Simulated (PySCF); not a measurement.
# C2LaO2 (La(CO)23+): the cost of one run

Computed with PySCF 2.14.0. Level: BP86, La lcecp-1-SVP with ECP46, C def2-SVP, O def2-SVP; scalar-relativistic core potentials, no spin–orbit coupling.

3 further runs of the same task are left out: 2 for a known fault of the program, 1 that didn't finish.

## (1) Starting geometry

5 atoms, charge 3, spin multiplicity 1.

Bond lengths: La1–C2 2.466 Å, La1–C4 2.466 Å, C2–O3 1.150 Å, C4–O5 1.150 Å. Angles: C2–La1–C4 180.0°, La1–C2–O3 180.0°, La1–C4–O5 180.0°.

Coordinates:

```
La    0.0000    0.0000    0.0000
C     0.0000    0.0000    2.4656
O     0.0000    0.0000    3.6156
C     0.0000    0.0000   -2.4656
O     0.0000    0.0000   -3.6156
```

Formal oxidation states: La +3. The 4f shell is empty and lies in the core potential.

## (2) SCF at the start, singlet

Input file run.py (the lines that set the calculation):

```python
mol = gto.M(atom='''
La     0.00000     0.00000     0.00000
C      0.00000     0.00000     2.46560
O      0.00000     0.00000     3.61560
C      0.00000     0.00000    -2.46560
O      0.00000     0.00000    -3.61560''',
    basis={'La': 'lcecp-1-SVP', 'C': 'def2-SVP', 'O': 'def2-SVP'},
    ecp={'La': 'lcecp-1-SVP'},
    charge=3, spin=0)
mf = dft.RKS(mol, xc='B88,P86')
mf.grids.atom_grid = (50, 194)  # f atoms: unpruned, at least (60, 302)
mf = mf.density_fit()  # fitting sets: La AutoAux, C def2-universal-JKFIT, O def2-universal-JKFIT
mf.conv_tol = 1e-08; mf.max_cycle = 55
mf.kernel(dm0)  # dm0: free metal ions and neutral atoms
```

On the command line:

```bash
> OMP_NUM_THREADS=2 python run.py
```

**Question.** How long does this run take on 2 threads of Arm Neoverse V1, shared host, and how much memory does it need?

About 3.1 s, with a peak of 0.43 GiB.
